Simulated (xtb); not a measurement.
# C2H6AlCl (SMILES [CH3][AlH][CH2]Cl): a chain of runs, part 2 of 2

xtb 6.7.1 later snapshot. Earlier steps stand in the parts before.

**3. An optimisation with harmonic vibrations at GFN1-xTB (ALPB aniline) (run 4)**

Contents of .CHRG:

```
0
```

Contents of .UHF:

```
0
```

Contents of mol.xyz:

```xyz
10
C2H6AlCl
C     -1.499000     0.332300    -0.700900
Al    -0.264600    -0.613700     0.439600
C      1.591400     0.014500     0.562000
Cl     2.442800     0.005000    -1.042000
H     -1.179000     0.366200    -1.777400
H     -1.634600     1.439400    -0.356200
H     -2.513600    -0.112800    -0.661400
H     -0.698300    -1.886200     1.241100
H      2.193300    -0.643100     1.294900
H      1.644800     1.047300     1.003300
```

Started as:

```sh
$ xtb mol.xyz --gfn 1 --alpb aniline --ohess tight --parallel 1 > out.txt
```

The program printed (excerpt; [...] marks lines left out):

```text
* xtb version 6.7.1
[...]
      * Solvation model:               ALPB
        Solvent                        aniline
[...]
        Solvent mass                       9.3130E+01 g/mol
[...]
          :  # basis functions                  40          :
[...]
          :  # electrons                        24          :
[...]
          :  Hamiltonian                  GFN1-xTB          :
[...]
          :  net charge                          0          :
          :  unpaired electrons                  0          :
[...]
   *** convergence criteria satisfied after 9 iterations ***
[...]
   *** GEOMETRY OPTIMIZATION CONVERGED AFTER 39 ITERATIONS ***
[...]
   *** convergence criteria satisfied after 3 iterations ***
[...]
         ::                     SUMMARY                     ::
         :::::::::::::::::::::::::::::::::::::::::::::::::::::
         :: total energy             -12.984691769827 Eh    ::
         :: w/o Gsasa/hb/shift       -12.979050430854 Eh    ::
         :: gradient norm              0.000271932712 Eh/a0 ::
         :: HOMO-LUMO gap              4.994711232779 eV    ::
         ::.................................................::
         :: SCC energy               -13.084354372225 Eh    ::
         :: -> electrostatic           0.004098228197 Eh    ::
         :: -> Gsolv                  -0.006105279362 Eh    ::
         ::    -> Gelec               -0.000463940390 Eh    ::
         ::    -> Gsasa               -0.008505061691 Eh    ::
         ::    -> Ghb                 -0.000208104543 Eh    ::
         ::    -> Gshift               0.003071827262 Eh    ::
         :: repulsion energy           0.102763319800 Eh    ::
         :: dispersion energy         -0.003100717402 Eh    ::
         :: halogen bond corr.         0.000000000000 Eh    ::
[...]
        12        2.0000           -0.4107202             -11.1763 (HOMO)
        13                         -0.2271680              -6.1816 (LUMO)
[...]
          | TOTAL ENERGY              -12.984691770180 Eh   |
          | TOTAL ENTHALPY            -12.910193993494 Eh   |
          | TOTAL FREE ENERGY         -12.949121051829 Eh   |
          | GRADIENT NORM               0.000271930827 Eh/α |
[...]
```

Standard error:

```text
normal termination of xtb
```

It also wrote vibspectrum:

```text
$vibrational spectrum
#  mode     symmetry     wave number   IR intensity    selection rules
#                         cm**(-1)      (km*mol⁻¹)        IR
     1                      -0.00         0.00000          -
     2                      -0.00         0.00000          -
     3                      -0.00         0.00000          -
     4                       0.00         0.00000          -
     5                       0.00         0.00000          -
     6                       0.00         0.00000          -
     7        a             68.30         0.08631         YES
     8        a            120.12         1.01438         YES
     9        a            157.03         3.24476         YES
    10        a            234.46        62.12654         YES
    11        a            400.82        51.11990         YES
    12        a            480.60        35.99295         YES
    13        a            510.01        51.45746         YES
    14        a            570.84        66.10577         YES
    15        a            584.89       182.24583         YES
    16        a            598.27       352.24483         YES
    17        a            641.63       217.48354         YES
    18        a            681.15       251.76880         YES
    19        a           1024.01         4.98089         YES
    20        a           1065.99         4.28629         YES
    21        a           1242.98        17.99497         YES
    22        a           1402.16        12.51404         YES
    23        a           1433.99         3.76680         YES
    24        a           1443.03         4.42025         YES
    25        a           1626.88       815.31890         YES
    26        a           2929.44        17.91510         YES
    27        a           2958.75        35.21590         YES
    28        a           2975.16        28.77407         YES
    29        a           2996.57        28.88270         YES
    30        a           3024.97        28.07580         YES
$end
```

It also wrote xtbopt.xyz:

```text
10
 energy: -12.984691769827 gnorm: 0.000271932712 xtb: 6.7.1
C           -1.49481307897239        0.38720433174181       -0.70079138792400
Al          -0.14737825182903       -0.72511560324836        0.22485433581608
C            1.47066592320132        0.14437995776126        0.95916167988768
Cl           1.94101788312537       -0.35727408864532       -0.78951872006173
H           -1.73355621905074       -0.01334095411515       -1.69435397523088
H           -1.13385671738437        1.41283865810870       -0.85284318710548
H           -2.44830983272760        0.46563157868968       -0.16626986825163
H           -0.22622404012592       -2.26956807890649        0.42258488478006
H            2.22271782876602       -0.31959816875436        1.59908905619360
H            1.63293624790907        1.22374193697084        1.00108698065972
```

Run time: 1.1 s. Hardware: 1 thread of Arm Neoverse N1, shared host.

**4. Outcome**

The summary covers parts 1 to 2.

| quantity | value |
| --- | --- |
| run 1, GFN1-xTB: total energy at the end | -12.98044 Eh |
| run 1, GFN1-xTB: dipole moment | 1.96 D |
| run 1, GFN1-xTB: HOMO energy | -11.04 eV |
| run 1, GFN1-xTB: LUMO energy | -5.94 eV |
| run 1, GFN1-xTB: HOMO–LUMO gap | 5.09 eV |
| run 1, GFN1-xTB: dispersion energy | -8.09 kJ/mol |
| run 1, GFN1-xTB: solvent term in the energy | -16.5 kJ/mol |
| run 4, GFN1-xTB: total energy at the end | -12.98469 Eh |
| run 4, GFN1-xTB: dipole moment | 1.34 D |
| run 4, GFN1-xTB: HOMO energy | -11.18 eV |
| run 4, GFN1-xTB: LUMO energy | -6.18 eV |
| run 4, GFN1-xTB: HOMO–LUMO gap | 4.99 eV |
| run 4, GFN1-xTB: dispersion energy | -8.14 kJ/mol |
| run 4, GFN1-xTB: solvent term in the energy | -16.0 kJ/mol |
| run 4, GFN1-xTB: lowest harmonic wavenumber | 68 cm⁻¹ |
| run 4, GFN1-xTB: highest harmonic wavenumber | 3025 cm⁻¹ |
| run 4, GFN1-xTB: zero-point energy | 174.5 kJ/mol |

In words: Mulliken charges (run 1, GFN1-xTB) run from -0.23 on C1 to +0.28 on Al2. All 24 modes (run 4, GFN1-xTB) are real, so the shape is a minimum at this level. Mulliken charges (run 4, GFN1-xTB) run from -0.22 on C1 to +0.27 on Al2.
